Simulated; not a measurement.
**CAM-B3LYP/3-21G run of BH (SMILES [BH])**

Aim: the electronic atomisation energy of BH at CAM-B3LYP/3-21G, from 3 runs. 

The calculation is run with an electronic-structure code.

60 further runs of the same task are left out: 60 set aside as unsound or not needed.

### Step 1. The structure to begin with

BH: 2 atoms, total charge 0, spin state singlet. SMILES: `[BH]`. The bond length is the measured one.

Bond lengths: B1–H2 1.232 Å.

### Step 2. The energy at CAM-B3LYP/3-21G

Input file run.yaml:

```yaml
crystal:
  periodic: [false, false, false]
  atoms:
    - {symbol: B, position_ang: [0.000000, 0.000000, 0.000000]}
    - {symbol: H, position_ang: [0.000000, 0.000000, 1.232400]}
basis:
  gaussian: {orbitals: 3-21G.json}
hamiltonian: {xc: {name: CAM-B3LYP}}
accuracy: high
```

The basis set 3-21G is read from a file made from the Basis Set Exchange's data (not shown).

Launch:

```
$ dft run run.yaml --threads 1 --pin off --max-ram 2610MiB --events-out events.jsonl --progress --plain --runs-dir runs
```

The program printed:

```text
Warning: RAYON_NUM_THREADS=1 ignored (pool sized by the plan → 1); use --threads N
Functional definition: CAM-B3LYP
  name "CAM-B3LYP"
  parameter alpha = 0.19
  parameter beta = 0.46
  parameter omega = 0.33/bohr
  parameter ac = 0.81
  exchange = (1 - alpha - beta)*b88_x + beta*b88_x_sr(omega) + alpha*exact_x + beta*exact_x_lr(omega)
  correlation = (1 - ac)*vwn5_c + ac*lyp_c
210 factors; integrals over basis functions are off by at most 2.8e-9 eV
107 factors; integrals over basis functions are off by at most 1.6e-9 eV
mean field evaluation 1: about -683.3995 eV, gradient 3.9e0 eV
mean field evaluation 2: about -683.4603 eV, gradient 6.4e-1 eV
mean field evaluation 4: about -683.4527 eV, gradient 1.4e-1 eV
mean field evaluation 8: about -683.4528 eV, gradient 5.6e-5 eV
mean field -683.45276566 eV, -25.1164258773 hartree, gradient 7.6e-8 eV, S^2 0.000000; 0 other end points of the search recorded, 0 dependent functions left out
reference -683.45277689 eV, -25.1164262899 hartree; 3, 3 occupied and 8, 8 virtual orbitals, 210 factors
Total energy: -683.45277689 eV, -25.1164262899 hartree
```

Wall time 0.32 s (1 thread of Arm Neoverse V1, shared host).

### Step 3. The B atom

Input file input.yaml:

```yaml
basis:
  gaussian: {orbitals: 3-21G.json}
crystal:
  periodic: [false, false, false]
  atoms:
    - symbol: B
      position_ang: [0.000000, 0.000000, 0.000000]
magnetization: {spin_polarized: true, initial_magnetization: 1}
hamiltonian: {xc: {name: CAM-B3LYP}}
accuracy: high
```

The basis set 3-21G is read from a file made from the Basis Set Exchange's data (not shown).

Run the same way, it converges to -24.49526 Eh (log not shown).

### Step 4. The H atom, same level

Input file job.yaml:

```yaml
crystal:
  periodic: [false, false, false]
  atoms:
    - {symbol: H, position_ang: [0.000000, 0.000000, 0.000000]}
basis:
  gaussian:
    orbitals: 3-21G.json
magnetization:
  spin_polarized: true
  initial_magnetization: 1
hamiltonian:
  xc: {name: CAM-B3LYP}
accuracy: high
```

The basis set 3-21G is read from a file made from the Basis Set Exchange's data (not shown).

Launch:

```
$ dft run job.yaml --threads 1 --pin off --max-ram 2610MiB --events-out events.jsonl --progress --plain --runs-dir runs
```

The program printed, cut to the lines that bear on the results:

```text
Warning: RAYON_NUM_THREADS=1 ignored (pool sized by the plan → 1); use --threads N
[... 8 set-up lines as earlier in the session ...]
3 factors; integrals over basis functions are off by at most 1.3e-8 eV
3 factors; integrals over basis functions are off by at most 3.1e-10 eV
mean field evaluation 1: about -13.4328 eV, gradient 6.6e-1 eV
mean field evaluation 2: about -13.4363 eV, gradient 9.3e-2 eV
mean field evaluation 4: about -13.4360 eV, gradient 9.6e-5 eV
mean field evaluation 8: about -13.4360 eV, gradient 3.3e-10 eV
mean field -13.43604235 eV, -0.4937654491 hartree, gradient 3.2e-9 eV, S^2 0.750000; 0 other end points of the search recorded, 0 dependent functions left out
reference -13.43604847 eV, -0.4937656738 hartree; 1, 0 occupied and 1, 2 virtual orbitals, 3 factors
Total energy: -13.43604847 eV, -0.4937656738 hartree
```

Run time: 0.16 s. Hardware: 1 thread of Arm Neoverse V1, shared host.

### Step 5. Results

At CAM-B3LYP/3-21G:

```
                     quantity         value
       molecule: total energy  -25.11643 Eh
         B atom: total energy  -24.49526 Eh
                 B atom: ⟨S²⟩         0.750
         H atom: total energy   -0.49377 Eh
                 H atom: ⟨S²⟩         0.750
electronic atomisation energy      3.467 eV
```

In words: Taking the molecule apart into free atoms costs 3.47 eV (334 kJ/mol), before zero-point energy and without spin-orbit coupling. The basis has no polarisation functions, which makes bonds too weak.
